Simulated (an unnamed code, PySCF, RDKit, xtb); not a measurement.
**Si2H2ClF: from the formula to a structure**

Only the formula Si2H2ClF is given. Aim: find the structure of lowest free energy at 298.15 K, then its properties.

The funnel: GFN2-xTB relaxations, single points with a density functional, relaxations at PBE0-D3(BJ)/pcseg-1, harmonic vibrations, and a last energy at a higher level. All values are calculated.

7 further runs of the same task are left out: 7 set aside as unsound or not needed.

### 1 Candidates

All bonding patterns within simple valence rules are listed by program: one Lewis structure each, at most two rings and one unusual centre or charged pair. O–O, O–halogen and N–halogen bonds and N–N–N chains are not drawn. That gives 9 candidates.

```
label            SMILES     spin
 c027  F[Si](=[SiH2])Cl  singlet
 c159     F[Si][SiH2]Cl  triplet
 c335  F/[SiH]=[SiH]/Cl  singlet
 c368     F[SiH2][Si]Cl  triplet
 c489  F[Si@H]([SiH])Cl  triplet
 c674  F/[SiH]=[SiH]\Cl  singlet
 c743  F[Si@H]([SiH])Cl  singlet
 c843     F[Si][SiH2]Cl  singlet
 c973     F[SiH2][Si]Cl  singlet
```

Candidates are built by distance geometry, with a force field where one applies, in up to four conformers (letters a to d). 10 starts with atoms placed at random are added, to find patterns that the rules miss.

### 2 First filter: tight binding

All 26 starts are relaxed the same way. One of them, c632 (atoms placed at random), in full:

File start.xyz:

```xyz
6
c632
Cl     0.181710     0.016350    -0.562690
F     -0.758260    -0.840960    -1.827880
Si     0.045810     0.048890     1.375950
Si     1.301400    -1.506820    -0.125400
H      0.275350     1.667870    -0.684820
H     -0.800730    -0.985090    -0.605440
```

Started as:

```
$ xtb start.xyz --gfn 2 --opt
```

The log of the run, shortened:

```text
* xtb version 6.7.1
[...]
          :  # basis functions                  36          :
[...]
          :  # electrons                        24          :
[...]
          :  Hamiltonian                  GFN2-xTB          :
[...]
          :  net charge                          0          :
          :  unpaired electrons                  0          :
[...]
   *** convergence criteria satisfied after 17 iterations ***
[...]
   *** GEOMETRY OPTIMIZATION CONVERGED AFTER 30 ITERATIONS ***
[...]
   *** convergence criteria satisfied after 4 iterations ***
[...]
         ::                     SUMMARY                     ::
         :::::::::::::::::::::::::::::::::::::::::::::::::::::
         :: total energy             -13.595570852458 Eh    ::
         :: gradient norm              0.000732585207 Eh/a0 ::
         :: HOMO-LUMO gap              0.263945224609 eV    ::
         ::.................................................::
         :: SCC energy               -13.623098070938 Eh    ::
         :: -> isotropic ES            0.063429509752 Eh    ::
         :: -> anisotropic ES         -0.044527703538 Eh    ::
         :: -> anisotropic XC         -0.058257852070 Eh    ::
         :: -> dispersion             -0.007345482458 Eh    ::
         :: repulsion energy           0.027527218480 Eh    ::
         :: add. restraining           0.000000000000 Eh    ::
         :: total charge               0.000000000000 e     ::
         :::::::::::::::::::::::::::::::::::::::::::::::::::::
[...]
        12        1.9879           -0.3302456              -8.9864 (HOMO)
        13        0.0121           -0.3205458              -8.7225 (LUMO)
[...]
     #   Z          covCN         q      C6AA      α(0)
     1  17 Cl       1.098    -0.341   110.190    16.060
     2   9 F        0.739    -0.435    13.980     4.416
     3  14 Si       1.730     0.388   185.132    28.920
     4  14 Si       1.263     0.404   212.119    31.483
     5   1 H        0.000    -0.405   131.793    20.991
     6   1 H        0.757     0.390     0.511     1.127
[...]
     #   Z sym  total        # sym  WBO       # sym  WBO       # sym  WBO
 ---------------------------------------------------------------------------
     1  17 Cl   1.159 --     3 Si   0.762     4 Si   0.229
     2   9 F    0.818 --     6 H    0.784
     3  14 Si   2.657 --     4 Si   1.590     1 Cl   0.762     5 H    0.298
     4  14 Si   2.256 --     3 Si   1.590     5 H    0.429     1 Cl   0.229
     5   1 H    0.813 --     4 Si   0.429     3 Si   0.298
     6   1 H    0.848 --     2 F    0.784
 ---------------------------------------------------------------------------
[...]
molecular dipole:
                 x           y           z       tot (Debye)
 q only:        0.647      -3.038       1.893
   full:        0.638      -1.256       1.164       4.645
molecular quadrupole (traceless):
[...]
          | TOTAL ENERGY              -13.595570852458 Eh   |
          | GRADIENT NORM               0.000732585207 Eh/α |
          | HOMO-LUMO GAP               0.263945224609 eV   |
           -------------------------------------------------
[...]
```

### 3 The minima found

26 of the 26 relaxations converged; 6 ended on a minimum already found. 20 distinct structures remain:

```csv
label,start,SMILES after,spin,energy (kcal/mol),note
c973b,drawn,F[SiH2][Si]Cl,singlet,0.0,
c843b,drawn and random,F[Si][SiH2]Cl,singlet,3.0,
c843a,drawn,F[Si][SiH2]Cl,singlet,3.4,
c743a,drawn,F[Si@H]([SiH])Cl,singlet,6.6,
c664,random and drawn,F/[SiH]=[SiH]/Cl,singlet,8.8,
c201,random,[F][SiH][SiH][Cl] ‡,singlet,10.6,
c674a,drawn,F/[SiH]=[SiH]\Cl,singlet,11.4,
c027a,drawn,F[Si](=[SiH2])Cl,singlet,13.8,
c368a,drawn,F[SiH2][Si]Cl,triplet,33.6,
c368b,drawn,F[SiH2][Si]Cl,triplet,36.3,
c159c,drawn,F[Si][SiH2]Cl,triplet,39.3,
c489b,drawn,F[Si@H]([SiH])Cl,triplet,41.5,
c159b,drawn,F[Si][SiH2]Cl,triplet,41.6,
c369,random,[ClH].[F][SiH][Si] ‡,singlet,61.6,fell apart
c937,random,[ClH].[F][Si][SiH] ‡,singlet,71.1,fell apart
c809,random,[ClH].[F][Si][SiH] ‡,singlet,71.2,fell apart
c320,random,[ClH].[F][Si][SiH] ‡,singlet,72.0,fell apart
c100,random,[FH].[SiH][Si][Cl] ‡,singlet,80.0,fell apart
c110,random,[FH].[SiH][Si][Cl] ‡,singlet,84.2,fell apart
c632,random,[FH].[H].[Si][Si][Cl] ‡,singlet,144.5,fell apart
```

‡ marks the bonded skeleton alone, with all bonds drawn single: no Lewis structure was assigned that passes a check against the bond lengths.

GFN2-xTB has no spin polarisation, so it can't rank spin states and is rough for open shells.

### 4 Second filter: single points

A choice of the minima (the low ones first, few conformers of a pattern, up to a cap) and the lowest that fell apart get a single point at r2SCAN-D4/def2-SVP on the tight-binding geometry, and one at HF/STO-3G for comparison. The lowest singlets are also tried as triplets at the same geometry (label ending in t). The first, c973b:

File input.yaml:

```yaml
crystal:
  periodic: [false, false, false]
  atoms:
    - {symbol: Cl, position_ang: [-1.711289, -2.007002, 2.341048]}
    - {symbol: F, position_ang: [-0.064597, 0.997201, -0.670846]}
    - {symbol: Si, position_ang: [-1.516216, 0.395573, -0.240330]}
    - {symbol: Si, position_ang: [-0.963969, -0.113934, 1.934546]}
    - {symbol: H, position_ang: [-1.857891, -0.377024, -1.441060]}
    - {symbol: H, position_ang: [-2.377876, 1.585726, -0.303729]}
basis:
  gaussian:
    orbitals: def2-SVP
hamiltonian:
  xc: r2scan
  dispersion: d4
scf:
  lower_state_search: off
output: {orbitals: {seedname: orbitals}}
```

Started as:

```
$ dft run input.yaml --threads 1 --pin off --max-ram 2610MiB --events-out events.jsonl --progress --plain --runs-dir runs
```

The log of the run, shortened:

```text
Warning: RAYON_NUM_THREADS=1 ignored (pool sized by the plan → 1); use --threads N
Functional definition: r2SCAN
  name "r2SCAN"
[...]
851 factors; their error is unknown
[...]
mean field -31013.49684001 eV, -1139.7249871672 hartree, gradient 7.8e-6 eV, S^2 0.000000; 0 other end points of the search recorded, 0 dependent functions left out
reference -31013.49684843 eV, -1139.7249874766 hartree; 28, 28 occupied and 50, 50 virtual orbitals, 851 factors
Total energy: -31013.53241621 eV, -1139.7262945684 hartree
Checks for a lower state left out: stability, starts, cluster_reference, orbital_swaps, neighbouring_geometries, increment
```

Wall time 4.9 s (1 thread of Intel Xeon at 2.50GHz (Skylake/Cascade Lake), shared host).

Relative energies in kcal/mol, each column from its lowest structure that stays in one piece:

| label | SMILES | spin | GFN2-xTB | HF/STO-3G | r2SCAN-D4/def2-SVP |
| --- | --- | --- | --- | --- | --- |
| c027a | F[Si](=[SiH2])Cl | singlet | 13.8 | 27.1 | 0.0 |
| c843a | F[Si][SiH2]Cl | singlet | 3.4 | 0.0 | 4.2 |
| c843b | F[Si][SiH2]Cl | singlet | 3.0 | 2.1 | 4.7 |
| c973b | F[SiH2][Si]Cl | singlet | 0.0 | 10.7 | 5.7 |
| c674a | F/[SiH]=[SiH]\Cl | singlet | 11.4 | 31.1 | 6.9 |
| c743a | F[Si@H]([SiH])Cl | singlet | 6.6 | 20.9 | 8.7 |
| c489b | F[Si@H]([SiH])Cl | triplet | 41.5 | 24.9 | 10.8 |
| c368b | F[SiH2][Si]Cl | triplet | 36.3 | 21.4 | 15.4 |
| c664 | F/[SiH]=[SiH]/Cl | singlet | 8.8 | 40.1 | 16.3 |
| c368a | F[SiH2][Si]Cl | triplet | 33.6 | 22.2 | 16.5 |
| c159b | F[Si][SiH2]Cl | triplet | 41.6 | 26.0 | 19.9 |
| c159c | F[Si][SiH2]Cl | triplet | 39.3 | 27.5 | 22.4 |
| c027at | F[Si](=[SiH2])Cl | triplet | – | – | 24.5 |
| c201 | [F][SiH][SiH][Cl] ‡ | singlet | 10.6 | 45.1 | 26.4 |
| c369 | [ClH].[F][SiH][Si] ‡ | singlet | 61.6 | 139.2 | 69.6 |

‡ marks the bonded skeleton alone, with all bonds drawn single: no Lewis structure was assigned that passes a check against the bond lengths.

### 5 Relaxing the best candidates

6 candidates are relaxed at PBE0-D3(BJ)/pcseg-1 (chosen among the lowest in one piece). The first, c027a:

File input.yaml:

```yaml
crystal:
  periodic: [false, false, false]
  atoms:
    - symbol: Cl
      position_ang: [0.266107, 3.235799, 0.063571]
    - symbol: F
      position_ang: [-1.753669, 1.368249, 0.666560]
    - symbol: Si
      position_ang: [-0.132214, 1.386415, 0.804289]
    - symbol: Si
      position_ang: [0.385496, 0.773298, 2.878053]
    - symbol: H
      position_ang: [1.844919, 0.670951, 3.072040]
    - symbol: H
      position_ang: [-0.036553, -0.606295, 3.186494]
basis:
  gaussian: {orbitals: pcseg-1.json}
hamiltonian: {xc: pbe0, dispersion: d3bj}
magnetization: {spin_polarized: false}
scf: {lower_state_search: off}
relax: {f_tol: 0.003}
```

The basis set pcseg-1 is read from a file made from the Basis Set Exchange's data (not shown).

Started as:

```
$ dft run input.yaml --threads 1 --pin off --max-ram 2610MiB --events-out events.jsonl --progress --plain --runs-dir runs
```

The log of the run, shortened:

```text
Warning: RAYON_NUM_THREADS=1 ignored (pool sized by the plan → 1); use --threads N
[...]
Functional definition: PBE0
  name "PBE0"
[...]
787 factors; integrals over basis functions are off by at most 2.1e-4 eV
[...]
mean field -31012.97125321 eV, -1139.7056722087 hartree, gradient 4.1e-6 eV, S^2 0.000000; 0 other end points of the search recorded, 0 dependent functions left out
[...]
reference -31012.97128378 eV, -1139.7056733319 hartree; 28, 28 occupied and 50, 50 virtual orbitals, 787 factors
relax step   1: F+E_penalty+E_count = -31013.12570940 eV  Δ(F+E_penalty+E_count) = +0.000e0 eV  max|allowed force component| = 5.674e-1 eV/Å  Δτ_max = 0.0000 Å  (15 SCF iters, accepted)
[...]
relax step   3: F+E_penalty+E_count = -31013.29637544 eV  Δ(F+E_penalty+E_count) = -3.223e-2 eV  max|allowed force component| = 5.666e-1 eV/Å  Δτ_max = 0.0447 Å  (22 SCF iters, accepted)
[...]
relax step   9: F+E_penalty+E_count = -31013.32403480 eV  Δ(F+E_penalty+E_count) = -5.956e-6 eV  max|allowed force component| = 2.756e-3 eV/Å  Δτ_max = 0.0016 Å  (14 SCF iters, accepted)
Total energy: -31013.32406492 eV, -1139.7186377996 hartree
Atom 0 at     0.419640     3.151574     0.110150 Å, force     0.000117     0.000106     0.000683 eV/Å
Atom 1 at    -1.798739     1.286940     0.522944 Å, force    -0.000879     0.000448    -0.000044 eV/Å
Atom 2 at    -0.257003     1.442473     1.009085 Å, force     0.001503    -0.002756     0.002472 eV/Å
Atom 3 at     0.390143     0.806790     3.053064 Å, force    -0.000576    -0.000138    -0.002389 eV/Å
Atom 4 at     1.881918     0.766422     2.872255 Å, force     0.001167     0.001503    -0.000162 eV/Å
Atom 5 at    -0.061873    -0.625782     3.103509 Å, force    -0.001332     0.000838    -0.000560 eV/Å
Dipole moment:     0.162870    -0.113584     0.051908 e Å
Checks for a lower state left out: stability, starts, cluster_reference, orbital_swaps, neighbouring_geometries, increment
```

It took 63 s on 1 thread of Intel Xeon at 2.50GHz (Skylake/Cascade Lake), shared host.

Energy change by step (eV): 0.0000, -0.1384, -0.1707, -0.1870, -0.1948, -0.1976, -0.1982, -0.1983, -0.1983.

After the run. Bond lengths: Cl1–Si3 2.046 Å, F2–Si3 1.624 Å, Si3–Si4 2.236 Å, Si4–H5 1.503 Å, Si4–H6 1.503 Å. Angles: Cl1–Si3–F2 105.2°, Cl1–Si3–Si4 122.9°, F2–Si3–Si4 121.4°, Si3–Si4–H5 100.7°, Si3–Si4–H6 102.4°, H5–Si4–H6 106.1°.

### 6 After refinement

```
label     spin  r2SCAN-D4/def2-SVP (kcal/mol)  PBE0-D3(BJ)/pcseg-1, relaxed (kcal/mol)     time                   note
c973b  singlet                            5.7                                      0.0     93 s                       
c843b  singlet                            4.7                                      1.3  2.9 min  same minimum as c843a
c843a  singlet                            4.2                                      1.3     57 s                       
c027a  singlet                            0.0                                      2.0     63 s                       
c743a  singlet                            8.7                                      2.6  1.8 min                       
c674a  singlet                            6.9                                      7.1     39 s
```

c973b: Bond lengths: F2–Si3 1.642 Å, Cl1–Si4 2.113 Å, Si3–Si4 2.406 Å, Si3–H5 1.494 Å, Si3–H6 1.494 Å. Angles: F2–Si3–Si4 111.8°, Cl1–Si4–Si3 89.8°, F2–Si3–H5 107.7°, F2–Si3–H6 107.7°, Si4–Si3–H5 110.1°, Si4–Si3–H6 110.1°, H5–Si3–H6 109.2°.

c843b: Bond lengths: F2–Si3 1.655 Å, Cl1–Si4 2.090 Å, Si3–Si4 2.434 Å, Si4–H5 1.495 Å, Si4–H6 1.495 Å. Angles: F2–Si3–Si4 93.8°, Cl1–Si4–Si3 108.8°, Cl1–Si4–H5 107.4°, Cl1–Si4–H6 107.4°, Si3–Si4–H5 112.4°, Si3–Si4–H6 112.4°, H5–Si4–H6 108.2°.

c843a: Bond lengths: F2–Si3 1.655 Å, Cl1–Si4 2.090 Å, Si3–Si4 2.434 Å, Si4–H5 1.495 Å, Si4–H6 1.495 Å. Angles: F2–Si3–Si4 93.8°, Cl1–Si4–Si3 108.8°, Cl1–Si4–H5 107.4°, Cl1–Si4–H6 107.4°, Si3–Si4–H5 112.4°, Si3–Si4–H6 112.4°, H5–Si4–H6 108.2°.

c027a: Bond lengths: Cl1–Si3 2.046 Å, F2–Si3 1.624 Å, Si3–Si4 2.236 Å, Si4–H5 1.503 Å, Si4–H6 1.503 Å. Angles: Cl1–Si3–F2 105.2°, Cl1–Si3–Si4 122.9°, F2–Si3–Si4 121.4°, Si3–Si4–H5 100.7°, Si3–Si4–H6 102.4°, H5–Si4–H6 106.1°.

### 7 Are they minima? Harmonic frequencies

The lowest few in one piece go on as finalists (c674a drops out). Harmonic vibrations at PBE0-D3(BJ)/pcseg-1 test each finalist and give the zero-point energy and the thermal terms. The first, c973b:

File input.yaml:

```yaml
crystal:
  periodic: [false, false, false]
  atoms:
    - {symbol: Cl, position_ang: [-2.351204, -1.493209, 2.095707]}
    - {symbol: F, position_ang: [-0.191058, 1.435601, -0.913947]}
    - {symbol: Si, position_ang: [-1.298488, 0.435178, -0.228163]}
    - {symbol: Si, position_ang: [-0.547774, -0.409532, 1.895647]}
    - {symbol: H, position_ang: [-1.538064, -0.695998, -1.174723]}
    - {symbol: H, position_ang: [-2.565250, 1.208499, -0.054891]}
basis:
  gaussian: {orbitals: pcseg-1.json}
hamiltonian: {xc: {name: PBE0}, dispersion: d3bj}
phonons: {}
scf: {lower_state_search: off}
```

The basis set pcseg-1 is read from a file made from the Basis Set Exchange's data (not shown).

Started as:

```
$ dft run input.yaml --threads 1 --pin off --max-ram 2610MiB --events-out events.jsonl --progress --plain --runs-dir runs
```

The log of the run, shortened:

```text
Warning: RAYON_NUM_THREADS=1 ignored (pool sized by the plan → 1); use --threads N
[... 2 set-up lines as earlier in the session ...]
[...]
783 factors; integrals over basis functions are off by at most 1.5e-4 eV
[...]
mean field -31013.26094163 eV, -1139.7163180617 hartree, gradient 4.9e-6 eV, S^2 0.000000; 0 other end points of the search recorded, 0 dependent functions left out
[...]
reference -31013.26097187 eV, -1139.7163191730 hartree; 28, 28 occupied and 50, 50 virtual orbitals, 783 factors
[...]
783 factors; integrals over basis functions are off by at most 1.5e-4 eV
mean field -31013.26089445 eV, -1139.7163163278 hartree, gradient 1.0e-6 eV, S^2 0.000000; 0 other end points of the search recorded, 0 dependent functions left out
[...]
reference -31013.26092469 eV, -1139.7163174390 hartree; 28, 28 occupied and 50, 50 virtual orbitals, 783 factors
[...]
783 factors; integrals over basis functions are off by at most 1.5e-4 eV
[...]
reference -31013.26097655 eV, -1139.7163193450 hartree; 28, 28 occupied and 50, 50 virtual orbitals, 783 factors
Total energy: -31013.40888021 eV, -1139.7217547041 hartree
Atom 0 at    -2.351204    -1.493209     2.095707 Å, force    -0.001863    -0.001693     0.000375 eV/Å
Atom 1 at    -0.191058     1.435601    -0.913947 Å, force     0.000210     0.000101    -0.000165 eV/Å
Atom 2 at    -1.298488     0.435178    -0.228163 Å, force    -0.000578    -0.000479    -0.000624 eV/Å
Atom 3 at    -0.547774    -0.409532     1.895647 Å, force     0.001749     0.001385    -0.000128 eV/Å
Atom 4 at    -1.538064    -0.695998    -1.174723 Å, force     0.000048     0.000527     0.000615 eV/Å
Atom 5 at    -2.565250     1.208499    -0.054891 Å, force     0.000434     0.000159    -0.000073 eV/Å
Dipole moment:    -0.010643    -0.062093     0.094759 e Å
Vibrations: 64.61 97.53 194.55 356.10 434.48 496.39 722.70 817.84 868.67 914.12 2231.10 2246.47 cm⁻¹, zero-point energy 0.585489 eV
Checks for a lower state left out: stability, starts, cluster_reference, orbital_swaps, neighbouring_geometries, increment
```

It took 2.7 min on 1 thread of Intel Xeon at 2.50GHz (Skylake/Cascade Lake), shared host.

### 8 Thermal terms of the finalists

At 298.15 K and 1 atm, ideal gas, rigid rotor and harmonic oscillator:

```csv
label,SMILES,spin,point group,lowest mode (cm⁻¹),zero-point (kcal/mol),G − E (kcal/mol)
c973b,F[SiH2][Si]Cl,singlet,Cs,65,13.5,-6.2
c843a,F[Si][SiH2]Cl,singlet,Cs,39,13.2,-6.9
c027a,F[Si](=[SiH2])Cl,singlet,C1,119,12.8,-6.9
c743a,[F][SiH]([SiH])[Cl] ‡,singlet,C1,136,13.4,-6.0
```

Chiral structures get −RT ln 2 for their mirror image.

‡ marks the bonded skeleton alone, with all bonds drawn single: no Lewis structure was assigned that passes a check against the bond lengths.

### 9 Energies at the top level

Each finalist gets a single point at CCSD(T)/def2-TZVP.

c973b, CCSD(T)/def2-TZVP:

input.yaml: that of step 7 with these lines changed.

```diff
@@ -10,5 +10,6 @@
 basis:
-  gaussian: {orbitals: pcseg-1.json}
-hamiltonian: {xc: {name: PBE0}, dispersion: d3bj}
-phonons: {}
-scf: {lower_state_search: off}
+  gaussian:
+    orbitals: def2-TZVP
+correlation:
+  method: ccsd_t
+  frozen_orbitals: {H: 0, Si: 5, F: 1, Cl: 5}
```

Started as:

```
$ dft run input.yaml --threads 1 --pin off --max-ram 2610MiB --events-out events.jsonl --progress --plain --runs-dir runs
```

The log of the run, shortened:

```text
Warning: RAYON_NUM_THREADS=1 ignored (pool sized by the plan → 1); use --threads N
Functional definition: HF
  name "HF"
[...]
962 factors; integrals over basis functions are off by at most 8.7e-4 eV
[...]
mean field -30969.34567550 eV, -1138.1024617982 hartree, gradient 1.4e-6 eV, S^2 0.000000; 0 other end points of the search recorded, 0 dependent functions left out; unrestricted orbitals would lower it
16 core orbitals not correlated: weight in the atoms' cores, before any rotation towards them, 1.000 or more for the frozen orbitals, at most 0.000 for the correlated occupied ones
reference -30969.34567550 eV, -1138.1024617982 hartree; 12, 12 occupied and 126, 126 virtual orbitals, 962 factors
second order -17.45145313 eV of doubles, -0.00000000 eV of singles
cycle   1  -18.15000266 eV  change   -7.0e-1 eV  update   1.1e-1
[...]
cycle  10  -18.74324668 eV  change   -9.7e-6 eV  update   2.6e-5
perturbative correction -0.71109499 eV, -0.0261322591 hartree
Total energy: -30988.80001717 eV, -1138.8173956680 hartree
```

It took 60 s on 1 thread of Intel Xeon at 2.50GHz (Skylake/Cascade Lake), shared host; peak memory 0.97 GiB.

### 10 c843a at CCSD(T)/def2-TZVP

File input.yaml:

```yaml
crystal:
  periodic: [false, false, false]
  atoms:
    - symbol: Cl
      position_ang: [1.908967, 2.734732, 2.257483]
    - symbol: F
      position_ang: [-2.046612, 0.389212, 0.710992]
    - symbol: Si
      position_ang: [-1.262671, 1.842560, 0.605931]
    - symbol: Si
      position_ang: [0.567615, 1.144825, 2.051435]
    - symbol: H
      position_ang: [1.329334, -0.011401, 1.487649]
    - symbol: H
      position_ang: [0.101740, 0.773099, 3.422387]
basis:
  gaussian: {orbitals: def2-TZVP}
magnetization: {spin_polarized: false}
correlation: {method: ccsd_t, frozen_orbitals: {H: 0, Si: 5, F: 1, Cl: 5}}
```

Started as:

```
$ dft run input.yaml --threads 1 --pin off --max-ram 2610MiB --events-out events.jsonl --progress --plain --runs-dir runs
```

The log of the run, shortened:

```text
Warning: RAYON_NUM_THREADS=1 ignored (pool sized by the plan → 1); use --threads N
[... 2 set-up lines as earlier in the session ...]
[...]
963 factors; integrals over basis functions are off by at most 9.3e-4 eV
[...]
mean field -30969.24677115 eV, -1138.0988271305 hartree, gradient 7.0e-6 eV, S^2 0.000000; 0 other end points of the search recorded, 0 dependent functions left out; unrestricted orbitals would lower it
16 core orbitals not correlated: weight in the atoms' cores, before any rotation towards them, 1.000 or more for the frozen orbitals, at most 0.000 for the correlated occupied ones
reference -30969.24677115 eV, -1138.0988271305 hartree; 12, 12 occupied and 126, 126 virtual orbitals, 963 factors
second order -17.42946748 eV of doubles, -0.00000000 eV of singles
cycle   1  -18.12757207 eV  change   -7.0e-1 eV  update   1.1e-1
[...]
cycle  10  -18.74088994 eV  change    6.5e-6 eV  update   2.3e-5
perturbative correction -0.70151335 eV, -0.0257801402 hartree
Total energy: -30988.68917444 eV, -1138.8133222728 hartree
```

It took 62 s on 1 thread of Intel Xeon at 2.50GHz (Skylake/Cascade Lake), shared host; peak memory 0.97 GiB.

For c973b, c843a, c027a the log finds that unrestricted Hartree-Fock orbitals lie lower, a sign to watch the closed-shell reference there.

(Continued in part 2 of 2.)
